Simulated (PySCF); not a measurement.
# C4H4F4S: runs on many settings

Aim: see how C4H4F4S (`FCC(=S)CC(F)(F)F`) answers to the choice of functional, basis, grid and SCF options, and what happens with inputs that are wrong on purpose.

The runs use PySCF 2.14.0, with density-fitted response routines of our own; the level of theory stands in each step. All values are computed, except where a source is named. Atoms count from 0, in the outputs and in this text.

### 1 The starting structure

13 atoms, charge 0, multiplicity 1; geometry from: GFN2-xTB.

Bonds of the start (Å): F0–C1 1.37, C1–C2 1.50, C2–S3 1.62, C2–C4 1.50, C4–C5 1.53, C5–F6 1.34, C5–F7 1.34, C5–F8 1.34, C1–H9 1.10, C1–H10 1.09, C4–H11 1.09, C4–H12 1.09.

### 2 Nuclear shieldings: PBE0/pcSseg-1

Job settings and geometry (Å):

```
{"job": {"kind": "nmr", "xc": "PBE0", "basis": "pcSseg-1"}, "charge": 0, "multiplicity": 1}
F     -1.406565    -0.319709     1.636483
C     -1.634514     0.368043     0.476256
C     -0.791740    -0.138312    -0.654640
S     -1.247974     0.080955    -2.190720
C      0.505012    -0.803977    -0.296322
C      1.582179     0.232476     0.013176
F      1.230472     1.068673     0.997301
F      1.872318     0.994300    -1.047818
F      2.722986    -0.354502     0.392928
H     -1.393315     1.421665     0.678179
H     -2.700414     0.281882     0.241399
H      0.867654    -1.405697    -1.131638
H      0.389513    -1.425310     0.596136
```

Level: GIAO PBE0/pcSseg-1 NMR shielding, non-relativistic, gas phase.

On the command line:

```sh
$ OMP_NUM_THREADS=1 python probes_run.py task.json out
```

The driver reads the jobs from task.json and runs them one after another.

Output:

```text
coarse grid: 12792 points
cycle   1  E = -951.3641893520  dE =  1.413e+00  |g| = 9.987e-01  |ddm| = 3.306e+00
cycle   2  E = -951.0758742770  dE =  2.883e-01  |g| = 1.635e+00  |ddm| = 1.665e+00
cycle   3  E = -951.5295354072  dE = -4.537e-01  |g| = 2.189e-01  |ddm| = 1.252e+00
cycle   4  E = -951.5398652981  dE = -1.033e-02  |g| = 9.570e-02  |ddm| = 3.156e-01
cycle   5  E = -951.5422752680  dE = -2.410e-03  |g| = 1.625e-02  |ddm| = 1.147e-01
cycle   6  E = -951.5423289573  dE = -5.369e-05  |g| = 3.535e-03  |ddm| = 1.594e-02
cycle   7  E = -951.5423314576  dE = -2.500e-06  |g| = 7.515e-04  |ddm| = 3.169e-03
final grid: 124488 points
cycle   8  E = -951.6231104648  dE = -4.173e-05  |g| = 1.074e-02  |ddm| = 2.673e-02
cycle   9  E = -951.6230322121  dE =  7.825e-05  |g| = 2.063e-02  |ddm| = 2.825e-02
cycle  10  E = -951.6231360421  dE = -1.038e-04  |g| = 2.281e-03  |ddm| = 2.142e-02
cycle  11  E = -951.6231372806  dE = -1.238e-06  |g| = 3.936e-04  |ddm| = 2.302e-03
cycle  12  E = -951.6231373050  dE = -2.437e-08  |g| = 1.253e-04  |ddm| = 2.994e-04
cycle  13  E = -951.6231373074  dE = -2.399e-09  |g| = 3.146e-05  |ddm| = 9.530e-05
cycle  14  E = -951.6231373076  dE = -2.528e-10  |g| = 4.290e-06  |ddm| = 4.484e-05
converged SCF energy = -951.6231373076

GIAO shielding tensors (ppm)
atom      isotropic    diamagn.    paramagn.     s11        s22        s33       span
  0 F      394.526     474.044     -79.518    346.695    366.186    470.697    124.002
  1 C       90.338     240.148    -149.810     69.848     79.084    122.082     52.234
  2 C      -80.427     261.282    -341.709   -244.429   -132.082    135.229    379.658
  3 S     -606.671    1056.378   -1663.048  -2088.435   -406.506    674.928   2763.363
  4 C      130.301     250.416    -120.115    101.192    135.546    154.165     52.973
  5 C       54.780     241.012    -186.232     51.886     53.479     58.975      7.088
  6 F      253.785     475.809    -222.024    171.777    252.604    336.973    165.196
  7 F      251.128     473.430    -222.302    164.832    259.351    329.201    164.369
  8 F      246.603     470.493    -223.890    161.536    241.021    337.252    175.716
  9 H       25.764      27.586      -1.822     24.055     24.980     28.259      4.204
 10 H       25.976      27.472      -1.496     21.060     26.598     30.270      9.210
 11 H       28.029      29.613      -1.584     24.716     28.079     31.293      6.577
 12 H       26.953      29.634      -2.682     24.027     27.720     29.111      5.083
```

Run time: 54 s. Hardware: 1 thread of Arm Neoverse N1, shared host; peak memory 0.81 GiB.

The references, computed at this level on geometries of the same kind, shield at (ppm): 1H TMS 31.72, 13C TMS 186.9, 19F CFCl3 170.9, 33S CS2 504. Their shielding less the atom's gives the shift. The references are single molecules in the gas phase, so shifts against H2O, NH3, PH3, H3PO4 or CFCl3 are not on the usual liquid scales and can be off by tens of ppm. Atoms listed in one row are averaged.

| atoms | environment | σ (ppm) | δ (ppm) | δ scaled to CDCl3 |
| --- | --- | --- | --- | --- |
| C2 | thiocarbonyl carbon | -80.4 | 267.4 | 254.6 |
| C5 | CF3 carbon | 54.8 | 132.1 | 127.1 |
| C1 | sp3 CH2 bonded to F | 90.3 | 96.6 | 92.4 |
| C4 | sp3 CH2 | 130.3 | 56.6 | 53.4 |
| H9, H10 | hydrogen on an sp3 CH2 bonded to F | 25.87 | 5.85 | 5.62 |
| H11, H12 | hydrogen on an sp3 CH2 | 27.49 | 4.23 | 4.09 |
| F6, F7, F8 | fluorine of a CF3 group | 250.5 | -79.6 | – |
| F0 | fluorine on an sp3 carbon | 394.5 | -223.6 | – |
| S3 | thione sulfur | -607 | 1110 | – |

The scaled column applies a straight-line fit of computed shieldings to shifts measured in CDCl3, with any fitted terms for Cl, Br or S neighbours; 19F shifts take a fit of their own (root-mean-square error 0.16 ppm for H, 1.9 ppm for C).

The run also stored atomic charges by several schemes (e):

```csv
atoms,Mulliken,IAO,Hirshfeld,ESP fit
F0,-0.33,-0.32,-0.10,-0.20
C1,0.30,0.02,0.02,0.06
C2,-0.46,-0.06,0.04,0.12
S3,0.03,-0.02,-0.07,-0.17
C4,-0.18,-0.33,-0.10,-0.21
C5,0.78,0.82,0.27,0.45
"F6, F7, F8",-0.26,-0.28,-0.09,-0.16
```

Mayer bond orders: F0–C1 0.89, C1–C2 0.94, C2–S3 1.95, C2–C4 0.98, C4–C5 1.01, C5–F6 1.00, C5–F7 1.02, C5–F8 1.01.

The fields below are evaluated on a grid from the run's orbitals.

Frontier orbitals at PBE0/pcSseg-1, with the share of their density that lies nearest to each atom:

```csv
orbital,energy (eV),lies on
HOMO,-7.16,S3 82 %
LUMO,-2.90,S3 42 %; C2 41 %
```

ELF in a plane through or near 4 of the atoms.

Values, 10 rows by 14 columns:
```
0.00 0.00 0.00 0.00 0.00 0.00 0.00 0.00 0.00 0.00 0.00 0.00 0.00 0.00
0.00 0.00 0.00 0.00 0.00 0.00 0.00 0.00 0.00 0.00 0.00 0.00 0.00 0.00
0.00 0.00 0.00 0.00 0.00 0.12 0.11 0.00 0.00 0.01 0.00 0.00 0.00 0.00
0.00 0.00 0.10 0.46 0.04 0.60 0.76 0.03 0.11 0.12 0.03 0.00 0.00 0.00
0.00 0.00 0.46 0.87 0.75 0.28 0.21 0.01 0.33 0.16 0.69 0.83 0.03 0.00
0.00 0.00 0.22 0.42 0.24 0.79 0.70 0.73 0.78 0.64 0.99 1.00 0.09 0.00
0.00 0.00 0.00 0.00 0.01 0.18 0.20 0.55 0.86 0.31 0.03 0.01 0.00 0.00
0.00 0.00 0.00 0.00 0.00 0.01 0.13 0.86 0.35 0.85 0.68 0.12 0.00 0.00
0.00 0.00 0.00 0.00 0.00 0.00 0.52 0.86 0.79 0.49 0.24 0.01 0.00 0.00
0.00 0.00 0.00 0.00 0.00 0.00 0.00 0.07 0.06 0.01 0.00 0.00 0.00 0.00
```
The map spans 10.7 Å across and 9.6 Å up, centred on the molecule. Atoms in the plane (x, y in Å): C1 (1.7, 0.4), C2 (0.7, -0.7), C5 (-1.5, 0.3), H10 (2.7, 0.0).

log10 of the density (e/Å³) in the same plane.

Ten even steps from ' ' (-4.0) to '@' (1.8):
```
                                                        
                                                        
                                                        
                    ......                              
              ..::----------....::::::::..              
        ..::::----==++++++==------====--::....          
      ::--==++++++++******++======++++++==--::..        
      --==++**************++====++****++====--::..      
    ..--++**##%%######****++==++**####****++==--::      
    ..--++**########%%##**++++****##@@####**++==::..    
      ::==++++++**************######********++==::..    
      ..::--====++++********##@@%%****++++++==--::      
          ..::--====++++++++**####**++++==----::..      
            ..::----======++****##****++==--::..        
              ..::::--====++****##****++==--::..        
                ....::--==++********++++==--::..        
                    ::----==++++++++====--::..          
                    ..::::--========----::....          
                        ..::::::::::::....              
                            ........                    
```
The map spans 10.7 Å across and 9.6 Å up, centred on the molecule. Atoms in the plane (x, y in Å): C1 (1.7, 0.4), C2 (0.7, -0.7), C5 (-1.5, 0.3), H10 (2.7, 0.0).

On the surface of density 0.002 e/bohr³ the electrostatic potential runs from -0.64 V near F0 to 1.25 V near H11.

### 3 TDDFT and polarisability: PBE0/def2-SVPD

The job, as its differences from that of step 2:

```diff
@@ -1,2 +1,2 @@
-{"job": {"kind": "nmr", "xc": "PBE0", "basis": "pcSseg-1"}, "charge": 0, "multiplicity": 1}
+{"job": {"kind": "uv", "xc": "PBE0", "basis": "def2-SVPD", "nstates": 6, "ntriplets": 2}, "charge": 0, "multiplicity": 1}
 F     -1.406565    -0.319709     1.636483
```

Method: TDDFT PBE0/def2-SVPD, vertical, gas phase, core orbitals frozen in the response.

Output:

```text
coarse grid: 12792 points
cycle   1  E = -950.9099841776  dE =  1.348e+00  |g| = 9.371e-01  |ddm| = 5.194e+00
cycle   2  E = -950.6415127792  dE =  2.685e-01  |g| = 1.529e+00  |ddm| = 2.523e+00
cycle   3  E = -951.0641113846  dE = -4.226e-01  |g| = 2.103e-01  |ddm| = 1.846e+00
cycle   4  E = -951.0744543879  dE = -1.034e-02  |g| = 8.392e-02  |ddm| = 4.160e-01
cycle   5  E = -951.0763234814  dE = -1.869e-03  |g| = 1.628e-02  |ddm| = 1.461e-01
cycle   6  E = -951.0763799912  dE = -5.651e-05  |g| = 3.456e-03  |ddm| = 2.670e-02
cycle   7  E = -951.0763826721  dE = -2.681e-06  |g| = 6.924e-04  |ddm| = 6.793e-03
final grid: 124488 points
cycle   8  E = -951.1853598422  dE = -3.238e-05  |g| = 1.109e-02  |ddm| = 9.709e-02
cycle   9  E = -951.1852753602  dE =  8.448e-05  |g| = 2.118e-02  |ddm| = 4.154e-02
cycle  10  E = -951.1853874658  dE = -1.121e-04  |g| = 2.409e-03  |ddm| = 3.031e-02
cycle  11  E = -951.1853888886  dE = -1.423e-06  |g| = 3.436e-04  |ddm| = 3.670e-03
cycle  12  E = -951.1853889082  dE = -1.967e-08  |g| = 1.113e-04  |ddm| = 5.153e-04
cycle  13  E = -951.1853889106  dE = -2.381e-09  |g| = 2.908e-05  |ddm| = 1.824e-04
cycle  14  E = -951.1853889108  dE = -2.058e-10  |g| = 6.985e-06  |ddm| = 5.769e-05
converged SCF energy = -951.1853889108

Static polarisability (au): isotropic 72.349, principal 57.697 71.455 87.895

Singlet excitations
state   eV       nm        f      main configurations
  1   2.4221    511.9   0.00000   H->L 1.00
  2   5.5384    223.9   0.18537   H-1->L 0.90
  3   6.1971    200.1   0.00574   H-2->L 0.79, H-3->L 0.17
  4   6.4796    191.3   0.03496   H->L+1 0.89
  5   6.6383    186.8   0.08317   H-3->L 0.70, H-2->L 0.12
  6   6.9881    177.4   0.03767   H->L+2 0.89

Triplet excitations (Tamm-Dancoff, eV): 1.9061 3.0820
```

Wall time 78 s (1 thread of Arm Neoverse N1, shared host); peak memory 0.95 GiB.

Frontier orbitals and where they lie:

| orbital | eV | atoms |
| --- | --- | --- |
| HOMO−3 | -10.85 | F0 44 %, C1 18 %, H10 11 % |
| HOMO−2 | -10.79 | F0 30 %, S3 24 %, C2 17 % |
| HOMO−1 | -9.00 | S3 46 %, C2 26 %, C1 8 % |
| HOMO | -7.21 | S3 75 %, C2 12 %, C4 5 % |
| LUMO | -2.99 | S3 42 %, C2 39 %, C1 5 % |
| LUMO+1 | 0.40 | S3 23 %, C1 16 %, C4 10 % |
| LUMO+2 | 1.08 | S3 70 %, F0 6 %, C2 5 % |

With each of the 6 states as a Gaussian band of 0.4 eV half-width at 1/e, the curve within the window shown has maxima at 224 nm (ε 7,500), 186 nm (ε 5,400) L/(mol cm). Beyond the last state computed it falls off for lack of states. The curve at chosen wavelengths:

```csv
nm,ε (L/mol/cm)
170,1134
190,5021
211,4082
231,6217
252,675
272,18
292,0
313,0
333,0
354,0
374,0
394,0
415,0
435,0
456,0
476,0
496,0
517,0
537,0
558,0
578,0
598,0
619,0
639,0
660,0
680,0
```

Leading natural transition orbitals of singlet state 2: the hole lies on S3 40 %; C2 15 %; F0 11 %; the particle on S3 42 %; C2 39 %.

Leading natural transition orbitals of singlet state 1: the hole lies on S3 83 %; the particle on S3 43 %; C2 41 %.

Ground-state properties from the same run:

| property | computed |
| --- | --- |
| dipole moment (D) | 1.38 |
| polarisability (Å³) | 10.72 |
| HOMO–LUMO gap (eV) | 4.22 |
| −ε(HOMO) (eV) | 7.21 |

### 4 NMR shieldings: BLYP/pcX-1

The job, as its differences from that of step 3:

```diff
@@ -1,4 +1,4 @@
-{"job": {"kind": "uv", "xc": "PBE0", "basis": "def2-SVPD", "nstates": 6, "ntriplets": 2}, "charge": 0, "multiplicity": 1}
+{"job": {"kind": "nmr", "xc": "BLYP", "basis": "pcX-1", "pop": true, "scf": {"max_cycle": 57}}, "charge": 0, "multiplicity": 1}
 F     -1.406565    -0.319709     1.636483
-C     -1.634514     0.368043     0.476256
+C     -1.429360    -0.250934     1.520460
 C     -0.791740    -0.138312    -0.654640
```

With the program's defaults for keys left out, this is: BLYP/pcX-1.

Output:

```text
KeyError: 'Element h (Z=1) not found in basis pcX-1 version 1'
```

Wall time 0.04 s (1 thread of Arm Neoverse N1, shared host).

**What went wrong.** The basis pcX-1 has no functions for an element of the molecule, so the input was refused before any integral. Besides, a bond was squeezed in this input. Cure: choose a basis that covers all elements, and undo the other change.

(Part 1 of 2 ends here.)
